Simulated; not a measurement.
# TbAgS2: a trial structure relaxed, part 4 of 4

Aim: relax a trial structure of TbAgS2 and see where it ends.

DFT PBE, scalar-relativistic, plane waves, PAW; 4f electrons in the core of a trivalent norm-conserving potential. Earlier steps stand in the parts before.

## 8. Changing settings: ecutrho_ratio 12, ecutwfc left out

Contents of input.yaml:

```yaml
crystal:
  lattice:
    - [4.8921988899, 0.0, 0.0]
    - [0.0, 4.8921988899, 0.0]
    - [0.0, 0.0, 3.5184287136]
  atoms:
    - { symbol: Tb, position: [0.5, 0.5, 0.5] }
    - { symbol: Ag, position: [0.0, 0.0, 0.0] }
    - { symbol: S, position: [0.5, 0.0, 0.0] }
    - { symbol: S, position: [0.0, 0.5, 0.0] }
basis:
  ecutrho_ratio: 12
kpoints:
  mp_grid: { grid: [10, 10, 14] }
hamiltonian:
  xc: pbe
  pseudopotentials:
    kind: paw
    paw: { Tb: "pseudopotentials/pbe/nc/lanthanide_3plus/Tb.nc.paw" }
scf:
  occupations: { method: gaussian, width: 0.1 }
output:
  forces: true
  eigenvalues: true
  stress: true
```

Run with:

```bash
dft run input.yaml --threads 1 --pin off --max-ram 2560MiB --backend cpu --events-out ev --progress --plain --runs-dir out
```

The program printed, shortened:

```text
Warning: RAYON_NUM_THREADS=1 ignored (pool sized by the plan → 1); use --threads N
Tb: read from a norm-conserving record beside PAW files; such a site has no one-centre terms, and under a hybrid no exact exchange with its core (scaled_semilocal), whatever hamiltonian.pseudopotentials.frozen_core_exchange says
[...]
Pseudopotentials: kind: paw
Pseudopotential: Tb, nc, valence charge 11, recommended cutoff 680.284656 eV (normal), <dir>
[...]
  atom   1  Tb     0.00000000    -0.00000000     0.00000000
  atom   2  Ag     0.00000000     0.00000000     0.00000000
  atom   3  S     -0.00000000     0.00000000     0.00000000
  atom   4  S      0.00000000    -0.00000000     0.00000000
[...]
--- Stress (GPa, compression-positive) ---
        0.002188       0.000000       0.000000
        0.000000       0.002188       0.000000
        0.000000       0.000000       0.006070
  P = ⅓ Tr σ = 0.0035 GPa (0.035 kbar)
--- Band table (eV; the first three rows and the last of 168) ---
[... band rows left out ...]
[...]
```

Run time: 76 s. Hardware: 1 thread of Intel Xeon at 2.50GHz (Skylake/Cascade Lake), shared host; peak memory 1 GiB.

```
    run     ending  energy change  pressure (GPa)  gap (eV)  force (eV/Å)  cycles     time
 step 7  converged              0             0.0      0.00          0.00       -  7.5 min
variant  converged   0.0 meV/atom             0.0      0.00          0.00       9     76 s
```

Changing the numerical grids and cutoff hardly moves the energy: 0.0 meV/atom.

## 9. Outcome

This closing draws on all 4 parts. Changes of volume or cell count from the first structure of part 1.

```
                              quantity                                                                      value
symmetry at the end (tolerance 0.05 Å)                                               space group P4/mmm (No. 123)
                     conventional cell  a = 4.892 Å, b = 4.892 Å, c = 3.518 Å, α = 90.00°, β = 90.00°, γ = 90.00°
                                volume                                                              21.05 Å³/atom
              energy over the elements                                                              -1.01 eV/atom
                       gap on the mesh                                                               none (metal)
```

The space group P4/mmm (No. 123) is kept, and the volume per atom shrinks by 2.9 % from the first guess. A negative formation energy is needed for stability but isn't enough; other structures and compounds were not set against it here. No finished test with a distortion of lower symmetry is shown, so the end may be a saddle point. The runs treat Tb without spin-orbit coupling. The lanthanide's 4f electrons sit in the core of its potential, so it is trivalent by construction and shows no f bands or moments. Other magnetic orders were not searched.

